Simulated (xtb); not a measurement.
# [FeCl4]− (SMILES [Cl][Fe-]([Cl])([Cl])[Cl]): GFN2-xTB

We compute a geometry optimisation of [FeCl4]−. 

Program for the calculation: xtb 6.7.1.

1 further run of the same task is left out (set aside as unsound or not needed).

## 1. Starting point

[FeCl4]−: 5 atoms, total charge -1, spin state sextet. SMILES: `[Cl][Fe-]([Cl])([Cl])[Cl]`. All atoms were displaced at random from a relaxed shape. The run starts from this shape.

Bond lengths: Fe1–Cl2 2.168 Å, Fe1–Cl3 2.300 Å, Fe1–Cl4 2.153 Å, Fe1–Cl5 2.170 Å. Angles: Cl2–Fe1–Cl3 108.9°, Cl2–Fe1–Cl4 114.4°, Cl2–Fe1–Cl5 109.9°, Cl3–Fe1–Cl4 109.8°, Cl3–Fe1–Cl5 103.9°, Cl4–Fe1–Cl5 109.5°.

## 2. A structure relaxation at GFN2-xTB

The input, input.inp:

```
$opt
   hessian=old
$end
```

The input, struc.xyz:

```xyz
5
start
Fe    -0.002020     0.007800     0.047790
Cl     0.054970    -0.051260     2.214040
Cl     2.150440    -0.097420    -0.756910
Cl    -1.001310     1.731480    -0.767200
Cl    -0.933780    -1.797390    -0.715410
```

Started as:

```bash
$ xtb struc.xyz --opt tight --gfn 2 -I input.inp -c -1 --uhf 5 -P 1 | tee out.txt
```

Log:

```text
* xtb version 6.7.1
   ID    Z sym.   atoms
    1   26 Fe     1
    2   17 Cl     2-5

           -------------------------------------------------
          |                Calculation Setup                |
           -------------------------------------------------

          program call               : xtb struc.xyz --opt tight --gfn 2 -I input.inp -c -1 --uhf 5 -P 1
          coordinate file            : struc.xyz
          omp threads                :                     1

           -------------------------------------------------
          |                 G F N 2 - x T B                 |
           -------------------------------------------------

      * Hamiltonian:
        H0-scaling (s, p, d)           1.850000    2.230000    2.230000
        zeta-weighting                 0.500000
      * Dispersion:
        s8                             2.700000
        a1                             0.520000
        a2                             5.000000
        s9                             5.000000
      * Repulsion:
        kExp                           1.500000    1.000000
        rExp                           1.000000
      * Coulomb:
        alpha                          2.000000
        third order                    shell-resolved
        anisotropic                    true
        a3                             3.000000
        a5                             4.000000
        cn-shift                       1.200000
        cn-exp                         4.000000
        max-rad                        5.000000

          ...................................................
          :                      SETUP                      :
          :.................................................:
          :  # basis functions                  50          :
          :  # atomic orbitals                  45          :
          :  # shells                           15          :
          :  # electrons                        37          :
          :  max. iterations                   250          :
          :  Hamiltonian                  GFN2-xTB          :
          :  restarted?                      false          :
          :  GBSA solvation                  false          :
          :  PC potential                    false          :
          :  electronic temp.          300.0000000     K    :
          :  accuracy                    1.0000000          :
          :  -> integral cutoff          0.2500000E+02      :
          :  -> integral neglect         0.1000000E-07      :
          :  -> SCF convergence          0.1000000E-05 Eh   :
          :  -> wf. convergence          0.1000000E-03 e    :
          :  Broyden damping             0.4000000          :
          :  net charge                         -1          :
          :  unpaired electrons                  5          :
          ...................................................

 iter      E             dE          RMSdq      gap      omega  full diag
   1    -21.7127918 -0.217128E+02  0.639E+00    9.79       0.0  T
   2    -21.7019866  0.108052E-01  0.574E+00   10.82       1.0  T
   3    -21.7367932 -0.348066E-01  0.300E+00   10.37       1.0  T
[... 10 lines of this table left out ...]
  14    -21.7414704 -0.263782E-09  0.446E-04   10.83     100.2  T

   *** convergence criteria satisfied after 14 iterations ***

         #    Occupation            Energy/Eh            Energy/eV
      -------------------------------------------------------------
         1        2.0000           -0.9414016             -25.6168
       ...           ...                  ...                  ...
        15        2.0000           -0.2904149              -7.9026
        16        2.0000           -0.2898755              -7.8879
        17        1.0000           -0.2489390              -6.7740
[... 8 lines of this table left out ...]
        26                          0.1716165               4.6699
       ...                                ...                  ...
        45                          1.2152699              33.0692
      -------------------------------------------------------------
                  HL-Gap            0.3979829 Eh           10.8297 eV
             Fermi-level           -0.1486532 Eh           -4.0451 eV

 SCC (total)                   0 d,  0 h,  0 min,  0.011 sec
 SCC setup                      ...        0 min,  0.000 sec (  1.243%)
 Dispersion                     ...        0 min,  0.000 sec (  0.199%)
 classical contributions        ...        0 min,  0.000 sec (  0.094%)
 integral evaluation            ...        0 min,  0.002 sec ( 16.900%)
 iterations                     ...        0 min,  0.006 sec ( 53.288%)
 molecular gradient             ...        0 min,  0.003 sec ( 27.042%)
 printout                       ...        0 min,  0.000 sec (  1.155%)

[... 3 lines left out ...]
         :: total energy             -21.736432152061 Eh    ::
[... 39 lines left out ...]
          :   energy convergence         0.1000000E-05 Eh   :
          :   grad. convergence          0.8000000E-03 Eh/α :
[... 26 lines left out ...]
 * total energy  :   -21.7364322 Eh     change       -0.1283595E-09 Eh
[... 16 lines left out ...]
 * total energy  :   -21.7384335 Eh     change       -0.2001341E-02 Eh
[... 16 lines left out ...]
 * total energy  :   -21.7385632 Eh     change       -0.1296687E-03 Eh
[... 16 lines left out ...]
 * total energy  :   -21.7385755 Eh     change       -0.1238138E-04 Eh
[... 16 lines left out ...]
 * total energy  :   -21.7385793 Eh     change       -0.3785540E-05 Eh
[... 16 lines left out ...]
 * total energy  :   -21.7385794 Eh     change       -0.7807672E-07 Eh
[... 4 lines left out ...]
   *** GEOMETRY OPTIMIZATION CONVERGED AFTER 6 ITERATIONS ***
[... 2 lines left out ...]
 total energy gain   :        -0.0021473 Eh       -1.3474 kcal/mol
[... 15 lines left out ...]
 final structure:
[... 24 lines left out ...]
          |                Final Singlepoint                |
[... 18 lines left out ...]
          :  -> SCF convergence          0.1000000E-05 Eh   :
          :  -> wf. convergence          0.1000000E-03 e    :
[... 10 lines left out ...]
   *** convergence criteria satisfied after 3 iterations ***

         #    Occupation            Energy/Eh            Energy/eV
      -------------------------------------------------------------
         1        2.0000           -0.9370162             -25.4975
       ...           ...                  ...                  ...
        15        2.0000           -0.2945016              -8.0138
        16        2.0000           -0.2945002              -8.0138
        17        1.0000           -0.2464549              -6.7064
[... 8 lines of this table left out ...]
        26                          0.1759849               4.7888
       ...                                ...                  ...
        45                          1.1373860              30.9498
      -------------------------------------------------------------
                  HL-Gap            0.3993037 Eh           10.8656 eV
             Fermi-level           -0.1481012 Eh           -4.0300 eV

 SCC (total)                   0 d,  0 h,  0 min,  0.006 sec
 SCC setup                      ...        0 min,  0.000 sec (  0.845%)
 Dispersion                     ...        0 min,  0.000 sec (  0.198%)
 classical contributions        ...        0 min,  0.000 sec (  0.085%)
 integral evaluation            ...        0 min,  0.002 sec ( 27.227%)
 iterations                     ...        0 min,  0.001 sec ( 21.780%)
 molecular gradient             ...        0 min,  0.003 sec ( 47.953%)
 printout                       ...        0 min,  0.000 sec (  1.794%)

         :::::::::::::::::::::::::::::::::::::::::::::::::::::
         ::                     SUMMARY                     ::
         :::::::::::::::::::::::::::::::::::::::::::::::::::::
         :: total energy             -21.738579407388 Eh    ::
         :: gradient norm              0.000077508879 Eh/a0 ::
         :: HOMO-LUMO gap             10.865606575222 eV    ::
         ::.................................................::
         :: SCC energy               -21.744080981090 Eh    ::
         :: -> isotropic ES            0.099255925410 Eh    ::
         :: -> anisotropic ES         -0.010852475469 Eh    ::
         :: -> anisotropic XC         -0.013558390476 Eh    ::
         :: -> dispersion             -0.004619020010 Eh    ::
         :: repulsion energy           0.005501573702 Eh    ::
         :: add. restraining           0.000000000000 Eh    ::
         :: total charge              -0.999999999990 e     ::
         :::::::::::::::::::::::::::::::::::::::::::::::::::::

           -------------------------------------------------
          |                Property Printout                |
           -------------------------------------------------

    * Orbital Energies and Occupations

         #    Occupation            Energy/Eh            Energy/eV
      -------------------------------------------------------------
         1        2.0000           -0.9370162             -25.4975
       ...           ...                  ...                  ...
         9        2.0000           -0.3082818              -8.3888
        10        2.0000           -0.3082747              -8.3886
        11        2.0000           -0.3069125              -8.3515
[... 20 lines of this table left out ...]
        32                          0.1760178               4.7897
       ...                                ...                  ...
        45                          1.1373860              30.9498
      -------------------------------------------------------------
                  HL-Gap            0.3993037 Eh           10.8656 eV
             Fermi-level           -0.1481012 Eh           -4.0300 eV

     #   Z          covCN         q      C6AA      α(0)
     1  26 Fe       3.132     0.756     5.036     7.239
     2  17 Cl       0.783    -0.439   113.406    16.290
     3  17 Cl       0.783    -0.439   113.404    16.290
     4  17 Cl       0.783    -0.439   113.407    16.290
     5  17 Cl       0.783    -0.439   113.406    16.290

 Mol. C6AA /au·bohr⁶  :       1936.343227
 Mol. C8AA /au·bohr⁸  :      83476.210082
 Mol. α(0) /au        :         72.400238

Wiberg/Mayer (AO) data.
largest (>0.10) Wiberg bond orders for each atom

 ---------------------------------------------------------------------------
     #   Z sym  total        # sym  WBO       # sym  WBO       # sym  WBO
 ---------------------------------------------------------------------------
     1  26 Fe   3.574 --     3 Cl   0.894     5 Cl   0.894     2 Cl   0.894
                             4 Cl   0.894
     2  17 Cl   0.997 --     1 Fe   0.894
     3  17 Cl   0.997 --     1 Fe   0.894
     4  17 Cl   0.997 --     1 Fe   0.894
     5  17 Cl   0.997 --     1 Fe   0.894
 ---------------------------------------------------------------------------

Topologies differ in total number of bonds
Writing topology from bond orders to xtbtopo.mol

molecular dipole:
                 x           y           z       tot (Debye)
 q only:       -0.101       0.079      -0.008
   full:       -0.101       0.079      -0.008       0.327
molecular quadrupole (traceless):
                xx          xy          yy          xz          yz          zz
 q only:       -0.004       0.013      -0.001      -0.004       0.009       0.005
  q+dip:       -0.004       0.013      -0.000      -0.004       0.010       0.004
   full:       -0.004       0.013      -0.000      -0.004       0.011       0.004

           -------------------------------------------------
          |                Geometry Summary                 |
           -------------------------------------------------

      molecular mass/u    :      197.6568947
   center of mass at/Å    :        0.0536546      -0.0413154       0.0044821
  moments of inertia/u·Å² :        0.4471391E+03   0.4473200E+03   0.4473763E+03
rotational constants/cm⁻¹ :        0.3770109E-01   0.3768585E-01   0.3768111E-01

 * 4 selected distances

     #   Z          #   Z                                           value/Å
     1  26 Fe       2  17 Cl                                      2.1750695
     1  26 Fe       3  17 Cl                                      2.1750189 (min)
     1  26 Fe       4  17 Cl                                      2.1750897
     1  26 Fe       5  17 Cl                                      2.1752077 (max)

 * 1 distinct bonds (by element types)

   Z      Z             #   av. dist./Å        max./Å        min./Å
  17 Cl  26 Fe          4     2.1750964     2.1752077     2.1750189

optimized geometry written to: xtbopt.xyz

           -------------------------------------------------
          | TOTAL ENERGY              -21.738579407388 Eh   |
          | GRADIENT NORM               0.000077508879 Eh/α |
          | HOMO-LUMO GAP              10.865606575222 eV   |
           -------------------------------------------------

------------------------------------------------------------------------
------------------------------------------------------------------------
 total:
 * wall-time:     0 d,  0 h,  0 min,  0.077 sec
 *  cpu-time:     0 d,  0 h,  0 min,  0.077 sec
 * ratio c/w:     1.000 speedup
 SCF:
 * wall-time:     0 d,  0 h,  0 min,  0.011 sec
 *  cpu-time:     0 d,  0 h,  0 min,  0.011 sec
 * ratio c/w:     1.000 speedup
 ANC optimizer:
 * wall-time:     0 d,  0 h,  0 min,  0.054 sec
 *  cpu-time:     0 d,  0 h,  0 min,  0.054 sec
 * ratio c/w:     1.000 speedup
```

Standard error:

```text
normal termination of xtb
```

It also wrote xtbopt.xyz:

```text
5
 energy: -21.738579407388 gnorm: 0.000077508879 xtb: 6.7.1
Fe           0.05360719231159       -0.04094547563703        0.00465689715836
Cl           0.05242396328190       -0.02564186133987        2.17967202888617
Cl           2.10463044991168       -0.04727690828011       -0.71920058126807
Cl          -0.97084153739132        1.72939963771362       -0.73520617812111
Cl          -0.97152006811384       -1.82232539245661       -0.70761216665535
```

It took 0.1 s on 1 thread of Intel Xeon at 2.70GHz, shared host.

Steps, from the record of the run:

```
step  energy from the first frame kept (eV)
   0                                 0.0000
   1                                -0.0545
   2                                -0.0580
   3                                -0.0583
   4                                -0.0584
   5                                -0.0584
```

After the run. Bond lengths: Fe1–Cl2 2.175 Å, Fe1–Cl3 2.175 Å, Fe1–Cl4 2.175 Å, Fe1–Cl5 2.175 Å. Angles: Cl2–Fe1–Cl3 109.5°, Cl2–Fe1–Cl4 109.5°, Cl2–Fe1–Cl5 109.4°, Cl3–Fe1–Cl4 109.5°, Cl3–Fe1–Cl5 109.5°, Cl4–Fe1–Cl5 109.5°.

## 3. What came out

Level: GFN2-xTB.

| quantity | value |
| --- | --- |
| total energy at the end | -21.73858 Eh |
| HOMO energy (partly filled) | -6.14 eV |
| LUMO energy | 4.73 eV |
| dispersion energy | -12.13 kJ/mol |
| mean polarisability (D4 model) | 72.4 bohr³ |

At the final geometry: Bond lengths: Fe1–Cl2 2.175 Å, Fe1–Cl3 2.175 Å, Fe1–Cl4 2.175 Å, Fe1–Cl5 2.175 Å. Angles: Cl2–Fe1–Cl3 109.5°, Cl2–Fe1–Cl4 109.5°, Cl2–Fe1–Cl5 109.4°, Cl3–Fe1–Cl4 109.5°, Cl3–Fe1–Cl5 109.5°, Cl4–Fe1–Cl5 109.5°. The optimisation took 6 steps and changed the energy by -0.058 eV.
